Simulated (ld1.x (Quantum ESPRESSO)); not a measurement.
# Lutetium: generating and testing a TM potential, part 2 of 2

Task: generate the file, and judge it by its errors in other configurations, its logarithmic derivatives, its ghosts and its cutoff.

ld1.x (Quantum ESPRESSO) 7.5; PBE, scalar-relativistic. Step numbers count through all parts.

## 3. Testing the new file in other configurations

Contents of Lu.test.in:

```
 &input
   title='Lu', zed=71., rel=1, dft='PBE', iswitch=2,
   config='[Xe] 4f14 5d1 6s2 6p0'
 /
 &test
   file_pseudo='Lu.UPF', nconf=8,
   configts(1)='4f14 5d1 6s2 6p0',
   configts(2)='4f14 5d1 6s1 6p0',
   configts(3)='4f14 5d1 6s0 6p0',
   configts(4)='4f14 5d0 6s0 6p0',
   configts(5)='4f14 5d1 6s0 6p2',
   configts(6)='4f13 5d1 6s2 6p0',
   configts(7)='4f13 5d2 6s1 6p0',
   configts(8)='4f14 5d1.5 6s1.5 6p0'
 /
```

The run is started by

```sh
$ ld1.x < Lu.test.in > Lu.test.out
```

Lu.test.out, the pseudopotential blocks, each with the warnings that came before it:

```text
     Warning: n=4, l=3 expected 0 nodes, found 1
     ---------------------- Testing the pseudopotential ----------------------

     Lu
     scalar relativistic calculation

     atomic number is 71.00   valence charge is 17.00
     dft =PBE   lsd =0 sic =0 latt =0  beta=0.20 tr2=1.0E-14
     mesh =1271 r(mesh) = 100.71756 xmin = -7.00 dx = 0.01250

     n l     nl             e AE (Ry)        e PS (Ry)    De AE-PS (Ry)
     4 3     4F   1(14.00)       -0.70733       -0.70733        0.00000
     3 2     5D   1( 1.00)       -0.12857       -0.12857       -0.00000
     1 0     6S   1( 2.00)       -0.34244       -0.34243       -0.00000
     2 1     6P   1( 0.00)       -0.09884       -0.09884       -0.00000

     eps = 5.6E-15  iter = 14

     Etot =  -29126.697660 Ry,  -14563.348830 Ha, -396288.910042 eV
     Etotps =  -375.073195 Ry,    -187.536597 Ha,   -5103.130784 eV

     Ekin =     538.843384 Ry,     269.421692 Ha,    7331.337719 eV
     Encl =    -571.670614 Ry,    -285.835307 Ha,   -7777.974936 eV
     Ehrt =     266.456518 Ry,     133.228259 Ha,    3625.325608 eV
     Ecxc =    -156.014072 Ry,     -78.007036 Ha,   -2122.679592 eV
     (Ecc =    -102.109284 Ry,     -51.054642 Ha,   -1389.267587 eV)
     Epseu=    -452.688410 Ry,    -226.344205 Ha,   -6159.139583 eV

     ---------------------- End of pseudopotential test ----------------------

     ---------------------- Testing the pseudopotential ----------------------

     Lu
     scalar relativistic calculation

     atomic number is 71.00   valence charge is 17.00
     dft =PBE   lsd =0 sic =0 latt =0  beta=0.20 tr2=1.0E-14
     mesh =1271 r(mesh) = 100.71756 xmin = -7.00 dx = 0.01250

     n l     nl             e AE (Ry)        e PS (Ry)    De AE-PS (Ry)
     4 3     4F   1(14.00)       -1.20018       -1.20668        0.00650  !
     3 2     5D   1( 1.00)       -0.57837       -0.58086        0.00248
     1 0     6S   1( 1.00)       -0.75043       -0.75171        0.00128
     2 1     6P   1( 0.00)       -0.44222       -0.44518        0.00296

     eps = 8.9E-15  iter = 10

     Etot =  -29126.156336 Ry,  -14563.078168 Ha, -396281.544964 eV
     Etotps =  -374.531127 Ry,    -187.265564 Ha,   -5095.755580 eV
     dEtot_ae =       0.541323 Ry
     dEtot_ps =       0.542067 Ry,   Delta E=      -0.000744 Ry

     Ekin =     539.339660 Ry,     269.669830 Ha,    7338.089908 eV
     Encl =    -563.229554 Ry,    -281.614777 Ha,   -7663.128473 eV
     Ehrt =     258.308127 Ry,     129.154064 Ha,    3514.461110 eV
     Ecxc =    -155.694281 Ry,     -77.847140 Ha,   -2118.328606 eV
     (Ecc =    -102.109284 Ry,     -51.054642 Ha,   -1389.267587 eV)
     Epseu=    -453.255080 Ry,    -226.627540 Ha,   -6166.849519 eV

     ---------------------- End of pseudopotential test ----------------------

     BEWARE! Errors in PS-KS equations
     ---------------------- Testing the pseudopotential ----------------------

     Lu
     scalar relativistic calculation

     atomic number is 71.00   valence charge is 17.00
     dft =PBE   lsd =0 sic =0 latt =0  beta=0.20 tr2=1.0E-14
     mesh =1271 r(mesh) = 100.71756 xmin = -7.00 dx = 0.01250

     n l     nl             e AE (Ry)        e PS (Ry)    De AE-PS (Ry)
     4 3     4F   1(14.00)       -1.78679       -1.79888        0.01208  !
     3 2     5D   1( 1.00)       -1.10711       -1.11314        0.00603  !
     1 0     6S   1( 0.00)       -1.21097       -1.21362        0.00265
     2 1     6P   1( 0.00)       -0.83773       -0.88327        0.04555  !

     eps = 9.5E-15  iter = 11

     Etot =  -29125.180370 Ry,  -14562.590185 Ha, -396268.266270 eV
     Etotps =  -373.552747 Ry,    -186.776373 Ha,   -5082.444038 eV
     dEtot_ae =       1.517289 Ry
     dEtot_ps =       1.520448 Ry,   Delta E=      -0.003158 Ry

     Ekin =     539.882606 Ry,     269.941303 Ha,    7345.477060 eV
     Encl =    -553.162207 Ry,    -276.581104 Ha,   -7526.155241 eV
     Ehrt =     249.185662 Ry,     124.592831 Ha,    3390.343655 eV
     Ecxc =    -155.352322 Ry,     -77.676161 Ha,   -2113.676015 eV
     (Ecc =    -102.109284 Ry,     -51.054642 Ha,   -1389.267587 eV)
     Epseu=    -454.106486 Ry,    -227.053243 Ha,   -6178.433496 eV

     ---------------------- End of pseudopotential test ----------------------

     Warning: n=2, l=1 expected 0 nodes, found 1
     ---------------------- Testing the pseudopotential ----------------------

     Lu
     scalar relativistic calculation

     atomic number is 71.00   valence charge is 17.00
     dft =PBE   lsd =0 sic =0 latt =0  beta=0.20 tr2=1.0E-14
     mesh =1271 r(mesh) = 100.71756 xmin = -7.00 dx = 0.01250

     n l     nl             e AE (Ry)        e PS (Ry)    De AE-PS (Ry)
     4 3     4F   1(14.00)       -2.66105       -2.71235        0.05130  !
     3 2     5D   1( 0.00)       -1.84397       -1.86617        0.02220  !
     1 0     6S   1( 0.00)       -1.80314       -1.81130        0.00816  !
     2 1     6P   1( 0.00)       -1.33444       -1.33444        0.00000

     eps = 8.6E-15  iter =  7

     Etot =  -29123.713530 Ry,  -14561.856765 Ha, -396248.308892 eV
     Etotps =  -372.072343 Ry,    -186.036171 Ha,   -5062.302117 eV
     dEtot_ae =       2.984130 Ry
     dEtot_ps =       3.000852 Ry,   Delta E=      -0.016722 Ry

     Ekin =     539.787098 Ry,     269.893549 Ha,    7344.177610 eV
     Encl =    -537.063721 Ry,    -268.531861 Ha,   -7307.124182 eV
     Ehrt =     235.970927 Ry,     117.985463 Ha,    3210.548018 eV
     Ecxc =    -154.671874 Ry,     -77.335937 Ha,   -2104.418050 eV
     (Ecc =    -102.109284 Ry,     -51.054642 Ha,   -1389.267587 eV)
     Epseu=    -456.094773 Ry,    -228.047386 Ha,   -6205.485514 eV

     ---------------------- End of pseudopotential test ----------------------

     ---------------------- Testing the pseudopotential ----------------------

     Lu
     scalar relativistic calculation

     atomic number is 71.00   valence charge is 17.00
     dft =PBE   lsd =0 sic =0 latt =0  beta=0.20 tr2=1.0E-14
     mesh =1271 r(mesh) = 100.71756 xmin = -7.00 dx = 0.01250

     n l     nl             e AE (Ry)        e PS (Ry)    De AE-PS (Ry)
     4 3     4F   1(14.00)       -0.91416       -0.92089        0.00673  !
     3 2     5D   1( 1.00)       -0.28283       -0.28001       -0.00282
     1 0     6S   1( 0.00)       -0.45758       -0.45397       -0.00361
     2 1     6P   1( 2.00)       -0.18560       -0.18329       -0.00230

     eps = 6.0E-15  iter = 21

     Etot =  -29126.180936 Ry,  -14563.090468 Ha, -396281.879666 eV
     Etotps =  -374.556191 Ry,    -187.278096 Ha,   -5096.096598 eV
     dEtot_ae =       0.516723 Ry
     dEtot_ps =       0.517003 Ry,   Delta E=      -0.000280 Ry

     Ekin =     539.931091 Ry,     269.965546 Ha,    7346.136734 eV
     Encl =    -568.070525 Ry,    -284.035263 Ha,   -7728.993240 eV
     Ehrt =     263.080903 Ry,     131.540452 Ha,    3579.398035 eV
     Ecxc =    -155.830807 Ry,     -77.915403 Ha,   -2120.186139 eV
     (Ecc =    -102.109284 Ry,     -51.054642 Ha,   -1389.267587 eV)
     Epseu=    -453.666854 Ry,    -226.833427 Ha,   -6172.451989 eV

     ---------------------- End of pseudopotential test ----------------------

     ---------------------- Testing the pseudopotential ----------------------

     Lu
     scalar relativistic calculation

     atomic number is 71.00   valence charge is 17.00
     dft =PBE   lsd =0 sic =0 latt =0  beta=0.20 tr2=1.0E-14
     mesh =1271 r(mesh) = 100.71756 xmin = -7.00 dx = 0.01250

     n l     nl             e AE (Ry)        e PS (Ry)    De AE-PS (Ry)
     4 3     4F   1(13.00)       -1.91673       -2.17956        0.26283  !
     3 2     5D   1( 1.00)       -0.79252       -0.84117        0.04864  !
     1 0     6S   1( 2.00)       -0.86047       -0.86276        0.00229
     2 1     6P   1( 0.00)       -0.50574       -0.50574        0.00000

     eps = 1.5E-15  iter = 33

     Etot =  -29125.408616 Ry,  -14562.704308 Ha, -396271.371708 eV
     Etotps =  -373.664497 Ry,    -186.832249 Ha,   -5083.964478 eV
     dEtot_ae =       1.289044 Ry
     dEtot_ps =       1.408697 Ry,   Delta E=      -0.119654 Ry

     Ekin =     522.593245 Ry,     261.296623 Ha,    7110.243322 eV
     Encl =    -547.361055 Ry,    -273.680527 Ha,   -7447.226539 eV
     Ehrt =     244.579439 Ry,     122.289720 Ha,    3327.672793 eV
     Ecxc =    -153.845122 Ry,     -76.922561 Ha,   -2093.169522 eV
     (Ecc =    -102.109284 Ry,     -51.054642 Ha,   -1389.267587 eV)
     Epseu=    -439.631004 Ry,    -219.815502 Ha,   -5981.484532 eV

     ---------------------- End of pseudopotential test ----------------------

     ---------------------- Testing the pseudopotential ----------------------

     Lu
     scalar relativistic calculation

     atomic number is 71.00   valence charge is 17.00
     dft =PBE   lsd =0 sic =0 latt =0  beta=0.20 tr2=1.0E-14
     mesh =1271 r(mesh) = 100.71756 xmin = -7.00 dx = 0.01250

     n l     nl             e AE (Ry)        e PS (Ry)    De AE-PS (Ry)
     4 3     4F   1(13.00)       -1.73923       -1.93993        0.20070  !
     3 2     5D   1( 2.00)       -0.68225       -0.70870        0.02644  !
     1 0     6S   1( 1.00)       -0.79500       -0.79264       -0.00236
     2 1     6P   1( 0.00)       -0.46395       -0.46395        0.00000

     eps = 1.2E-15  iter = 19

     Etot =  -29125.317837 Ry,  -14562.658919 Ha, -396270.136606 eV
     Etotps =  -373.610527 Ry,    -186.805263 Ha,   -5083.230178 eV
     dEtot_ae =       1.379822 Ry
     dEtot_ps =       1.462668 Ry,   Delta E=      -0.082845 Ry

     Ekin =     523.315394 Ry,     261.657697 Ha,    7120.068658 eV
     Encl =    -551.818869 Ry,    -275.909434 Ha,   -7507.878186 eV
     Ehrt =     247.996766 Ry,     123.998383 Ha,    3374.167888 eV
     Ecxc =    -154.138852 Ry,     -77.069426 Ha,   -2097.165914 eV
     (Ecc =    -102.109284 Ry,     -51.054642 Ha,   -1389.267587 eV)
     Epseu=    -438.964966 Ry,    -219.482483 Ha,   -5972.422623 eV

     ---------------------- End of pseudopotential test ----------------------

     ---------------------- Testing the pseudopotential ----------------------

     Lu
     scalar relativistic calculation

     atomic number is 71.00   valence charge is 17.00
     dft =PBE   lsd =0 sic =0 latt =0  beta=0.20 tr2=1.0E-14
     mesh =1271 r(mesh) = 100.71756 xmin = -7.00 dx = 0.01250

     n l     nl             e AE (Ry)        e PS (Ry)    De AE-PS (Ry)
     4 3     4F   1(14.00)       -0.66805       -0.66150       -0.00656  !
     3 2     5D   1( 1.50)       -0.11073       -0.10993       -0.00079
     1 0     6S   1( 1.50)       -0.33227       -0.33226       -0.00000
     2 1     6P   1( 0.00)       -0.09651       -0.09723        0.00072

     eps = 5.9E-15  iter = 13

     Etot =  -29126.588831 Ry,  -14563.294415 Ha, -396287.429349 eV
     Etotps =  -374.964019 Ry,    -187.482009 Ha,   -5101.645372 eV
     dEtot_ae =       0.108829 Ry
     dEtot_ps =       0.109176 Ry,   Delta E=      -0.000347 Ry

     Ekin =     539.089498 Ry,     269.544749 Ha,    7334.686269 eV
     Encl =    -572.577357 Ry,    -286.288679 Ha,   -7790.311815 eV
     Ehrt =     267.132280 Ry,     133.566140 Ha,    3634.519831 eV
     Ecxc =    -156.060219 Ry,     -78.030109 Ha,   -2123.307444 eV
     (Ecc =    -102.109284 Ry,     -51.054642 Ha,   -1389.267587 eV)
     Epseu=    -452.548221 Ry,    -226.274110 Ha,   -6157.232214 eV

     ---------------------- End of pseudopotential test ----------------------
```

1 test gave no usable energy difference (4f14 5d1 6s0 6p0).

Energies count from the reference configuration 4f14 5d1 6s2 6p0; the error is all-electron less pseudo. A star marks tests that logged a warning.

```csv
valence configuration,charge,ΔE all-electron (eV),error AE − PS (meV)
4f14 5d1 6s1 6p0,+1,7.365,-10
4f14 5d0 6s0 6p0 *,+3,40.601,-228
4f14 5d1 6s0 6p2,0,7.030,-3.8
4f13 5d1 6s2 6p0,+1,17.538,-1628
4f13 5d2 6s1 6p0,+1,18.773,-1127
4f14 5d1.5 6s1.5 6p0,0,1.481,-4.7
```

## 4. Does it scatter like the atom?

Taken from the files of the generation run. The phase is arctan(r·u′/u) with u = r·R, unwrapped, with energies in Ry. A pole is an energy at which the radial function vanishes at the test radius. The pseudo phase is shifted by a multiple of π to meet the all-electron one at the reference energy. Levels narrower than the energy grid can be missing from the poles. The last column is the largest difference on the grid between −1 and +1 Ry.

| channel | radius (bohr) | reference (Ry) | poles AE | poles PS | window around the reference with phases within 0.05 rad (Ry) | largest difference near zero (rad) |
| --- | --- | --- | --- | --- | --- | --- |
| s | 4.29 | -0.34 | 0.07, 3.00 | -1.09, 0.07, 3.22 | -1.1 to 0.9 | 0.033 |
| p | 4.29 | -0.10 | -2.33, 0.73, 3.91 | 0.25, 0.84, 3.93 | -2.3 to 0.1 | 3.108 |
| d | 4.29 | -0.13 | 0.02, 2.03 | 0.02, 2.13 | below 0.6 | 0.185 |
| f | 4.29 | -0.71 | -0.71, 1.62, 4.17 | -0.71, 1.65, 4.29 | below 0.7 | 0.046 |

Phases (rad) along the scan:

```
E (Ry)    p AE     p PS    d AE    d PS
 -3.00   1.428   -1.713   1.435   1.435
 -2.52   1.411   -1.728   1.422   1.422
 -2.04  -1.745   -1.748   1.405   1.405
 -1.56  -1.778   -1.780   1.380   1.380
 -1.08  -1.834   -1.836   1.338   1.338
 -0.60  -1.974   -1.979   1.236   1.236
 -0.12  -2.989   -2.989  -1.025  -1.025
  0.36  -4.540   -7.555  -1.886  -1.877
  0.84  -4.745   -7.853  -3.209  -3.024
  1.32  -4.873   -7.970  -4.486  -4.450
  1.80  -5.151   -8.146  -4.667  -4.648
  2.28  -7.082   -9.428  -4.756  -4.736
  2.76  -7.660  -10.742  -4.847  -4.813
  3.24  -7.778  -10.905  -5.065  -4.949
  3.72  -7.836  -10.973  -6.986  -5.837
  4.20  -7.879  -11.023  -7.657  -7.561
  4.68  -7.923  -11.075  -7.771  -7.742
```

## 5. Cutoff and ghost test in a Bessel basis

This step uses the generator's waves and projectors in a separate script. Basis: spherical Bessel functions vanishing at 20 bohr, q² up to the cutoff; potential fixed at the reference.

All-electron valence levels (Ry): 6s -0.3424, 6p -0.0988, 4f -0.7073, 5d -0.1286. The lowest levels of each channel (Ry) by cutoff; the last column sums, over occupied levels, occupation times the distance from the level at 400 Ry. A positive value at high cutoff is not a bound level.

```
cutoff (Ry)     s #1     s #2     p #1     f #1     d #1  Σ f·Δε (mRy)
          8  -0.4870  -0.2073  -0.0988   0.0969  -0.0659       11589.9
         15  -1.0697  -0.3398  -0.0988   0.0969  -0.1245       11266.3
         25  -1.0937  -0.3414  -0.0988   0.0969  -0.1285       11259.0
         40  -1.0981  -0.3420  -0.0988   0.0969  -0.1286       11257.8
         55  -1.0988  -0.3423  -0.0988   0.0969  -0.1286       11257.3
         90  -1.0993  -0.3424  -0.0988   0.0969  -0.1286       11257.0
        120  -1.0994  -0.3424  -0.0988   0.0969  -0.1286       11256.7
        180  -1.0994  -0.3424  -0.0988  -0.5174  -0.1286        2656.5
        260  -1.0994  -0.3424  -0.0988  -0.7056  -0.1286          21.0
        300  -1.0994  -0.3424  -0.0988  -0.7067  -0.1286           6.6
        400  -1.0994  -0.3424  -0.0988  -0.7071  -0.1286           0.0
```

The sum stays within 10 mRy from 300 Ry and within 1 mRy only somewhere over 300 Ry. The sum leaves out empty levels, which can need more. Ghost test: ghost state, bound below the all-electron valence or empty levels of the same l: s at -15.0 eV.

## 6. Results

What follows sums up all 2 parts.

```
                                                quantity                                              value
               cutoffs for 10 and 1 mRy, occupied levels                             300 Ry and over 300 Ry
                                            bound ghosts                                     s at -14.96 eV
                            largest test error (AE − PS)  -1628 meV, for 4f13 5d1 6s2 6p0 (1 test unsolved)
largest phase difference near zero energy, channels read                                          3.108 rad
```

**Reading.** A bound ghost (s) makes it unfit for use: electrons can fall into a state that the atom doesn't have. By total energies transferability is poor: the largest error is 1628 meV on 17.5 eV, for 4f13 5d1 6s2 6p0. Of the tests 1 gave no usable energy difference, which is a warning in itself. The potential is very hard: the looser tolerance needs 300 Ry. The tighter tolerance needs over 300 Ry, and converged work needs a cutoff nearer that. The slowest occupied level is 4f: taken alone it needs 300 Ry to come within 1 mRy, against 30 Ry for 6s. Near zero energy the largest phase difference among the channels read is 3.11 rad, in the p channel. A step near π is an extra or missing state, not a misfit of shape. The pseudo curves have poles with no partner nearby in the atom's: s at -1.09 Ry, p at 0.25 Ry. At positive energy that is a spurious or a displaced resonance. These are tests on the free atom; a crystal test is still owed.

Time and hardware: the calculation behind this needed 2.5 s of wall time on one thread of Arm Neoverse V1. The machine was shared, so the time is rough.
